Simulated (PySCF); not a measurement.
# TlH₃: NMR shieldings, spin-spin couplings, relativistic core levels, part 2 of 2

PySCF 2.14.0. Atoms count from 0.

### Step 6. NMR shieldings: PBE0/pcJ-1 Tl:dyall-v2z, spin-free

Job settings and geometry (Å):

```
{"job": {"kind": "hnmr", "xc": "PBE0", "basis": {"default": "pcJ-1", "Tl": "dyall-v2z"}, "rel": "sf"}, "charge": 0, "multiplicity": 1}
Tl     0.089859    -0.006067     0.065512
H     -0.621872     1.588627     0.072360
H      1.824950    -0.186621     0.128307
H     -0.935470    -1.417635    -0.002592
```

Level: PBE0/pcJ-1 Tl:dyall-v2z GIAO NMR shielding, spin-free X2C, Gaussian nuclei, gas phase.

The log of the run:

```text
spin-free SCF
coarse grid: 15968 points
cycle   1  E = -20251.0514179746  dE = -1.019e+00  |g| = 1.744e+00  |ddm| = 1.797e+00
cycle   2  E = -20251.0459880427  dE =  5.430e-03  |g| = 6.539e-01  |ddm| = 5.939e-01
cycle   3  E = -20251.0480501315  dE = -2.062e-03  |g| = 7.027e-01  |ddm| = 5.439e-01
cycle   4  E = -20251.0656916650  dE = -1.764e-02  |g| = 3.164e-02  |ddm| = 2.172e-01
cycle   5  E = -20251.0658190479  dE = -1.274e-04  |g| = 1.459e-03  |ddm| = 2.853e-02
cycle   6  E = -20251.0658192812  dE = -2.333e-07  |g| = 2.297e-04  |ddm| = 1.235e-03
final grid: 30920 points
cycle   7  E = -20251.0612709341  dE = -2.246e-04  |g| = 6.580e-02  |ddm| = 8.660e-04
cycle   8  E = -20251.0612709352  dE = -1.142e-09  |g| = 3.618e-04  |ddm| = 4.991e-04
cycle   9  E = -20251.0612709305  dE =  4.751e-09  |g| = 4.862e-04  |ddm| = 4.997e-04
cycle  10  E = -20251.0612709444  dE = -1.395e-08  |g| = 5.310e-05  |ddm| = 2.109e-04
cycle  11  E = -20251.0612709448  dE = -4.002e-10  |g| = 1.017e-06  |ddm| = 4.965e-05
converged SCF energy = -20251.0612709448
check of the scalar solution
cycle   1  E = -20251.0612709448  dE = -2.025e+04  |FDS-SDF| = 1.017e-06
cycle   2  E = -20251.0612709448  dE =  0.000e+00  |FDS-SDF| = 9.182e-07
converged, E = -20251.0612709448

Field gradients (au) and densities at the nuclei (bohr^-3)
atom        Vxx        Vyy        Vzz        centre      nuclear mean
  0 Tl    -8.4752    -8.4894    16.9646    2505798.057    2285815.929
  1 H     -0.0428    -0.0544     0.0971          0.375          0.375
  2 H     -0.0429    -0.0545     0.0974          0.375          0.375
  3 H     -0.0428    -0.0544     0.0973          0.375          0.375
without picture change
  0 Tl                          22.6209                   6661858.269

Core orbital energies (eV)
atom   shell        mean    spread
  0 Tl 1s       -85460.643   0.000
  0 Tl 2s       -15253.410   0.000
  0 Tl 3s        -3660.038   0.000
  0 Tl 4s         -827.231   0.000
  0 Tl 5s         -136.836   0.000
  0 Tl 6s          -13.116   0.000
  0 Tl 2p       -13184.845   0.041
  0 Tl 3p        -3058.875   0.117
  0 Tl 4p         -628.067   0.198
  0 Tl 5p          -81.554   0.231
  0 Tl 3d        -2405.426   0.110
  0 Tl 4d         -385.851   0.205
  0 Tl 5d          -18.194   0.256
  0 Tl 4f         -120.201   0.220

Shielding tensors (ppm)
atom      isotropic    diamagn.    paramagn.     s11        s22        s33       span
  0 Tl     4887.01    10127.73    -5240.72    4075.17    4077.62    6508.23    2433.06
  1 H        24.01       26.22       -2.22      12.77      16.97      42.28      29.51
  2 H        24.01       26.22       -2.21      12.76      16.97      42.29      29.53
  3 H        24.01       26.22       -2.22      12.76      16.98      42.28      29.52
```

Run time: 28 s. Hardware: 1 thread of Intel Xeon Platinum 8488C, shared host; peak memory 0.92 GiB.

### Step 7. NMR shieldings: PBE0/pcJ-1 Tl:dyall-v2z, non-relativistic

Job settings and geometry (Å):

```
{"job": {"kind": "hnmr", "xc": "PBE0", "basis": {"default": "pcJ-1", "Tl": "dyall-v2z"}, "rel": "nr"}, "charge": 0, "multiplicity": 1}
Tl     0.089859    -0.006067     0.065512
H     -0.621872     1.588627     0.072360
H      1.824950    -0.186621     0.128307
H     -0.935470    -1.417635    -0.002592
```

Method: PBE0/pcJ-1 Tl:dyall-v2z GIAO NMR shielding, non-relativistic, Gaussian nuclei, gas phase.

The log of the run:

```text
non-relativistic SCF
coarse grid: 15968 points
cycle   1  E = -18963.8429229951  dE = -4.050e+03  |g| = 3.716e+01  |ddm| = 8.861e+00
cycle   2  E = -18963.9789880389  dE = -1.361e-01  |g| = 1.347e+01  |ddm| = 3.861e+00
cycle   3  E = -18965.0896271124  dE = -1.111e+00  |g| = 8.227e+00  |ddm| = 4.179e+00
cycle   4  E = -18966.6834238126  dE = -1.594e+00  |g| = 8.759e-01  |ddm| = 2.160e+00
cycle   5  E = -18966.7244910662  dE = -4.107e-02  |g| = 2.063e-01  |ddm| = 6.210e-01
cycle   6  E = -18966.7283759043  dE = -3.885e-03  |g| = 1.360e-02  |ddm| = 1.458e-01
cycle   7  E = -18966.7283982416  dE = -2.234e-05  |g| = 4.866e-04  |ddm| = 1.364e-02
cycle   8  E = -18966.7283982746  dE = -3.299e-08  |g| = 1.302e-04  |ddm| = 5.886e-04
final grid: 30920 points
cycle   9  E = -18966.7276694176  dE = -2.859e-07  |g| = 2.567e-03  |ddm| = 4.483e-04
cycle  10  E = -18966.7276694171  dE =  5.093e-10  |g| = 2.508e-04  |ddm| = 2.570e-04
cycle  11  E = -18966.7276694158  dE =  1.310e-09  |g| = 3.576e-04  |ddm| = 2.587e-04
cycle  12  E = -18966.7276694206  dE = -4.798e-09  |g| = 2.155e-05  |ddm| = 1.162e-04
converged SCF energy = -18966.7276694206
check of the scalar solution
cycle   1  E = -18966.7276694206  dE = -1.897e+04  |FDS-SDF| = 2.155e-05
cycle   2  E = -18966.7276694206  dE = -3.638e-11  |FDS-SDF| = 2.987e-05
converged, E = -18966.7276694206

Field gradients (au) and densities at the nuclei (bohr^-3)
atom        Vxx        Vyy        Vzz        centre      nuclear mean
  0 Tl    -6.1554    -6.1696    12.3250     375714.458     373283.026
  1 H     -0.0531    -0.0636     0.1167          0.397          0.397
  2 H     -0.0533    -0.0637     0.1170          0.397          0.397
  3 H     -0.0532    -0.0636     0.1168          0.397          0.397

Core orbital energies (eV)
atom   shell        mean    spread
  0 Tl 1s       -77136.586   0.000
  0 Tl 2s       -12994.105   0.000
  0 Tl 3s        -3094.816   0.000
  0 Tl 4s         -683.618   0.000
  0 Tl 5s         -109.570   0.000
  0 Tl 2p       -12502.793   0.038
  0 Tl 3p        -2861.427   0.120
  0 Tl 4p         -581.319   0.226
  0 Tl 5p          -75.389   0.325
  0 Tl 3d        -2427.002   0.105
  0 Tl 4d         -392.926   0.227
  0 Tl 5d          -20.840   0.277
  0 Tl 4f         -137.475   0.244

Shielding tensors (ppm)
atom      isotropic    diamagn.    paramagn.     s11        s22        s33       span
  0 Tl     5355.89     9894.59    -4538.70    4850.43    4851.36    6365.88    1515.45
  1 H        25.78       27.82       -2.04      14.74      18.39      44.21      29.47
  2 H        25.78       27.83       -2.04      14.73      18.39      44.23      29.50
  3 H        25.78       27.82       -2.04      14.73      18.39      44.22      29.48
```

Run time: 26 s. Hardware: 1 thread of Intel Xeon Platinum 8488C, shared host; peak memory 0.94 GiB.

### Step 8. Spin-spin couplings: PBE0/pcJ-1 Tl:dyall-v2z, non-relativistic

Job settings and geometry (Å):

```
{"job": {"kind": "hj", "xc": "PBE0", "basis": {"default": "pcJ-1", "Tl": "dyall-v2z"}, "rel": "nr", "atoms": [0]}, "charge": 0, "multiplicity": 1}
Tl     0.089859    -0.006067     0.065512
H     -0.621872     1.588627     0.072360
H      1.824950    -0.186621     0.128307
H     -0.935470    -1.417635    -0.002592
```

Method: PBE0/pcJ-1 Tl:dyall-v2z indirect spin-spin coupling, non-relativistic, Gaussian nuclei, gas phase.

The log of the run:

```text
non-relativistic SCF
coarse grid: 15968 points
cycle   1  E = -18963.8429229951  dE = -4.050e+03  |g| = 3.716e+01  |ddm| = 8.861e+00
cycle   2  E = -18963.9789880389  dE = -1.361e-01  |g| = 1.347e+01  |ddm| = 3.861e+00
cycle   3  E = -18965.0896271124  dE = -1.111e+00  |g| = 8.227e+00  |ddm| = 4.179e+00
cycle   4  E = -18966.6834238126  dE = -1.594e+00  |g| = 8.759e-01  |ddm| = 2.160e+00
cycle   5  E = -18966.7244910662  dE = -4.107e-02  |g| = 2.063e-01  |ddm| = 6.210e-01
cycle   6  E = -18966.7283759043  dE = -3.885e-03  |g| = 1.360e-02  |ddm| = 1.458e-01
cycle   7  E = -18966.7283982416  dE = -2.234e-05  |g| = 4.866e-04  |ddm| = 1.364e-02
cycle   8  E = -18966.7283982746  dE = -3.299e-08  |g| = 1.302e-04  |ddm| = 5.886e-04
final grid: 30920 points
cycle   9  E = -18966.7276694176  dE = -2.859e-07  |g| = 2.567e-03  |ddm| = 4.483e-04
cycle  10  E = -18966.7276694171  dE =  5.093e-10  |g| = 2.508e-04  |ddm| = 2.570e-04
cycle  11  E = -18966.7276694158  dE =  1.310e-09  |g| = 3.576e-04  |ddm| = 2.587e-04
cycle  12  E = -18966.7276694206  dE = -4.798e-09  |g| = 2.155e-05  |ddm| = 1.162e-04
converged SCF energy = -18966.7276694206
two-component SCF
cycle   1  E = -18966.7276694206  dE = -1.897e+04  |FDS-SDF| = 2.155e-05
cycle   2  E = -18966.7276694206  dE =  0.000e+00  |FDS-SDF| = 2.987e-05
converged, E = -18966.7276694206

Indirect spin-spin couplings
  i        j     bonds      J/Hz   K/1e19 T2/J   anisotropy/Hz
  0 205Tl   1   1H    1     4184.21      593.85       526.3
  0 205Tl   2   1H    1     4191.58      594.89       524.7
  0 205Tl   3   1H    1     4190.23      594.70       525.4
```

It took 52 s on 1 thread of Intel Xeon Platinum 8488C, shared host; peak memory 0.69 GiB.

### Step 9. Shieldings side by side

| run | Tl0 | H1 | H3 | H2 | time |
| --- | --- | --- | --- | --- | --- |
| step 3, PBE0/pcJ-1 Tl:dyall-v2z, spin–orbit | 10431.5 | 3.4 | 3.4 | 3.4 | 1.7 min |
| step 6, PBE0/pcJ-1 Tl:dyall-v2z, spin-free | 4887.0 | 24.0 | 24.0 | 24.0 | 28 s |
| step 7, PBE0/pcJ-1 Tl:dyall-v2z, non-relativistic | 5355.9 | 25.8 | 25.8 | 25.8 | 26 s |

### Step 10. Results

What follows sums up all 2 parts.

```
                                                                     quantity                                      value
                                                                  point group                                        D3h
                                         rotational constants (main isotopes)                  109.75, 109.58, 54.83 GHz
energy from spin-orbit coupling (step 3, PBE0/pcJ-1 Tl:dyall-v2z, spin–orbit)                                -22.6831 Eh
                     shieldings (step 3, PBE0/pcJ-1 Tl:dyall-v2z, spin–orbit)    Tl0 10431.5, H1 3.4, H2 3.4, H3 3.4 ppm
                                        surface potential, least and greatest                         -0.28 V and 2.45 V
energy from spin-orbit coupling (step 4, PBE0/pcJ-1 Tl:dyall-v2z, spin–orbit)                                -22.6831 Eh
       largest reduced coupling (step 4, PBE0/pcJ-1 Tl:dyall-v2z, spin–orbit)  Tl0–H2: J = 9222.8 Hz, K = 1309·10¹⁹ T²/J
       Tl0 4f7/2 binding energy (step 5, PBE0/pcJ-1 Tl:dyall-v2z, spin–orbit)                   124.6 eV, 4f5/2 129.2 eV
energy from spin-orbit coupling (step 5, PBE0/pcJ-1 Tl:dyall-v2z, spin–orbit)                                -22.6831 Eh
                      shieldings (step 6, PBE0/pcJ-1 Tl:dyall-v2z, spin-free)  Tl0 4887.0, H1 24.0, H2 24.0, H3 24.0 ppm
               shieldings (step 7, PBE0/pcJ-1 Tl:dyall-v2z, non-relativistic)  Tl0 5355.9, H1 25.8, H2 25.8, H3 25.8 ppm
 largest reduced coupling (step 8, PBE0/pcJ-1 Tl:dyall-v2z, non-relativistic)   Tl0–H2: J = 4191.6 Hz, K = 595·10¹⁹ T²/J
```

What this shows: Over 6 steps the energy fell by 0.054 eV; of the close pairs, Tl0–H2 changed most, 1.674 to 1.746 Å. No frequency check was run at this level, so the end point may be a saddle. In step 3, Tl0 has the widest tensor, 239 ppm. Couplings to heavy atoms from non-relativistic runs lack large relativistic terms. Tl0 moves most between the runs, by 5544 ppm; the labels say what changes from run to run.
